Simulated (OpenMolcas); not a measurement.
**InH5S (SMILES [SH2+][InH3-]): a chain of runs**

Wanted: a series of 10 runs (HF/ANO-R0, CASSCF(4,4)/ANO-R1, DMRG(4,4)/ANO-R1, CASPT2[IPEA 0](4,4)/ANO-R1, PC-NEVPT2(4,4)/ANO-R1, RASSCF(4,8)/ANO-R1, CASPT2[IPEA 0.15](4,4)/ANO-R1) of InH5S. 

The calculation is run with OpenMolcas 26.06.

1 further run of the same task is left out (for a known fault of the program).

## 1. The system as given

InH5S has 7 atoms, charge 0, and is taken as a singlet. SMILES: `[SH2+][InH3-]`. Geometry: a GFN2-xTB relaxation, a rough one for these elements and not checked as a minimum.

Bond lengths: S1–In2 2.734 Å, S1–H3 1.331 Å, S1–H4 1.332 Å, In2–H5 1.687 Å, In2–H6 1.701 Å, In2–H7 1.700 Å. Angles: S1–In2–H5 101.5°, S1–In2–H6 93.0°, S1–In2–H7 93.2°, In2–S1–H3 91.4°, In2–S1–H4 91.3°, H5–In2–H6 119.6°, H5–In2–H7 119.7°, H6–In2–H7 117.6°, H3–S1–H4 92.4°.

## 2. The energy at HF/ANO-R0 (sfX2C) (run 1)

input.xyz

```xyz
7

S     -0.729290    -1.475720    -0.122360
In     0.172550     1.102530    -0.237320
H     -0.716020    -1.456570     1.208100
H      0.515410    -1.945700    -0.182840
H     -0.901630     1.784060    -1.344940
H     -0.066880     1.354230     1.427340
H      1.725850     0.637170    -0.747990
```

step1.input

```
>>> EXPORT MOLCAS_PRINT=2

&GATEWAY
 Coord
 input.xyz
 Basis
 ANO-R0
 Group
 NoSym

&SEWARD

&SCF
 PrOrbitals
 0
```

Command:

```console
$ export MOLCAS_MEM=1860
$ pymolcas step1.input > step1.log
```

The log of the run, cut to the lines that bear on the results:

```text
--- Start Module: gateway ---
[...]
--- Stop Module: gateway /rc=_RC_ALL_IS_WELL_ ---
--- Start Module: seward ---
[...]
      Basis functions           41
--- Stop Module: seward /rc=_RC_ALL_IS_WELL_ ---
[...]
--- Start Module: scf ---
[...]
       Convergence after   9 Iterations
[...]
::    Total SCF energy                              -6279.3345686609
[...]
      Total spin, S                                     0.0000000000
[...]
      Total electronic charge=   70.000000
      Total            charge=   -0.000000
[...]
      Dipole Moment (debye):
      Origin of the operator (angstrom)=   -0.0193    0.5258   -0.2029
                   X= -2.3516E-01               Y= -4.1408E+00               Z=  1.2590E+00           Total=  4.3343E+00
      Quadrupole Moment (debye*angstrom):
[...]
--- Stop Module: scf /rc=_RC_ALL_IS_WELL_ ---
[...]
```

It took 3.6 s on 1 thread of Arm Neoverse V2, shared host; peak memory 0.41 GiB.

## 3. A single-point energy at CASSCF(4,4)/ANO-R1 (sfX2C, RICD fitting) (run 2)

input.xyz is that of step 2.

step2.input

```
&GATEWAY
  Coord
  input.xyz
  Basis
  ANO-R0
  Group
  NoSym

&SEWARD

&RASSCF
  FileOrb
  $CurrDir/step1.ScfOrb
  Alter
  3
  1 31 35
  1 36 40
  1 37 41
  Spin
  1
  Nactel
  4 0 0
  Inactive
  33
  Ras2
  4
  OrbListing
  Nothing
>>> COPY $Project.RunFile RUNFIL1
>>> COPY $Project.RasOrb INPORB

&GATEWAY
  Coord
  input.xyz
  Basis
  ANO-R1
  Group
  NoSym
  RICD

&SEWARD
>>> COPY $Project.RunFile RUNFIL2

&EXPBAS

&RASSCF
  FileOrb
  $Project.ExpOrb
  Spin
  1
  Nactel
  4 0 0
  Inactive
  33
  Ras2
  4
  OrbListing
  Few
  OrbAppear
  Compact
```

Command:

```console
$ export MOLCAS_MEM=1860
$ pymolcas step2.input > step2.log
```

The log of the run, cut to the lines that bear on the results:

```text
--- Start Module: gateway ---
[...]
--- Stop Module: gateway /rc=_RC_ALL_IS_WELL_ ---
[...]
      Basis functions           41
[...]
      Number of active orbitals                  4
[...]
      Spin quantum number                      0.0
[...]
      Active orbitals                            4
[...]
      Number of CSFs                            20
[...]
      Number of root(s) required                 1
[...]
      Convergence after 14 iterations
[...]
      printout of CI-coefficients larger than  0.05 for root  1
      energy=   -6279.348467
      conf/sym  1111     Coeff  Weight
             1  2200  -0.99085 0.98179
             8  2002   0.05465 0.00299
            10  udud   0.08135 0.00662
            12  0220   0.05104 0.00260
            14  0202   0.07349 0.00540
      Natural orbitals and occupation numbers for root  1
      sym 1:   1.977206   1.986222   0.013012   0.023560
      ************************************************************************************************************************
      *                                                    Final results                                                     *
[...]
::    RASSCF root number  1 Total energy:  -6279.34846660
[...]
      Basis functions           86
[...]
--- Start Module: expbas ---
[...]
--- Stop Module: expbas /rc=_RC_ALL_IS_WELL_ ---
--- Start Module: rasscf ---
[...]
      Convergence after 15 iterations
[...]
      Natural orbitals and occupation numbers for root  1
      sym 1:   1.970945   1.978885   0.019660   0.030509
      ************************************************************************************************************************
      *                                                    Final results                                                     *
[...]
::    RASSCF root number  1 Total energy:  -6279.82927810
[...]
      Total electronic charge=   70.000000
      Total            charge=   -0.000000
[...]
      Dipole Moment (debye):
      Origin of the operator (angstrom)=   -0.0193    0.5258   -0.2029
                   X= -2.7139E-01               Y= -3.3641E+00               Z=  9.4433E-01           Total=  3.5047E+00
      Quadrupole Moment (debye*angstrom):
[...]
--- Stop Module: rasscf /rc=_RC_ALL_IS_WELL_ ---
[...]
```

Run time: 17 s. Hardware: 1 thread of Arm Neoverse V2, shared host; peak memory 0.41 GiB.

Runs 3 to 5 aren't shown in full; the table further down has their settings and results.

## 4. The energy at CASSCF(4,4)/ANO-R1 (sfX2C, RICD fitting, population LoProp) (run 6)

input.xyz is that of step 3.

step6.input

```
&GATEWAY
COORD=input.xyz
BASIS=ANO-R1
GROUP=NoSym
RICD
&SEWARD
&RASSCF
FILEORB=$CurrDir/step2.RasOrb
SPIN=1
NACTEL=4 0 0
INACTIVE=33
RAS2=4
ORBLISTING=Few
ORBAPPEAR=Compact
&LOPROP
NOFIELD
```

Command:

```console
$ export MOLCAS_MEM=1860
$ pymolcas step6.input > step6.log
```

The log of the run, cut to the lines that bear on the results:

```text
--- Start Module: gateway ---
[...]
--- Stop Module: gateway /rc=_RC_ALL_IS_WELL_ ---
[...]
      Basis functions           86
[...]
--- Start Module: rasscf ---
[...]
      Number of active orbitals                  4
[...]
      Spin quantum number                      0.0
[...]
      Active orbitals                            4
[...]
      Number of CSFs                            20
[...]
      Number of root(s) required                 1
[...]
      Convergence after  4 iterations
[...]
      printout of CI-coefficients larger than  0.05 for root  1
      energy=   -6279.829278
      conf/sym  1111     Coeff  Weight
             1  2200  -0.98745 0.97506
             8  2002   0.06004 0.00360
            10  udud   0.10539 0.01111
            12  0220   0.05366 0.00288
            14  0202   0.07702 0.00593
      Natural orbitals and occupation numbers for root  1
      sym 1:   1.970945   1.978885   0.019660   0.030510
      ************************************************************************************************************************
      *                                                    Final results                                                     *
[...]
::    RASSCF root number  1 Total energy:  -6279.82927810
[...]
      Total electronic charge=   70.000000
      Total            charge=   -0.000000
[...]
      Dipole Moment (debye):
      Origin of the operator (angstrom)=   -0.0193    0.5258   -0.2029
                   X= -2.7139E-01               Y= -3.3641E+00               Z=  9.4432E-01           Total=  3.5047E+00
      Quadrupole Moment (debye*angstrom):
[...]
--- Stop Module: rasscf /rc=_RC_ALL_IS_WELL_ ---
[...]
--- Start Module: loprop ---
[...]
--- Stop Module: loprop /rc=_RC_ALL_IS_WELL_ ---
[...]
```

It took 11 s on 1 thread of Arm Neoverse V2, shared host; peak memory 0.28 GiB.

Runs 7 to 9 aren't shown in full; the table further down has their settings and results.

[end of part 1 of 2]
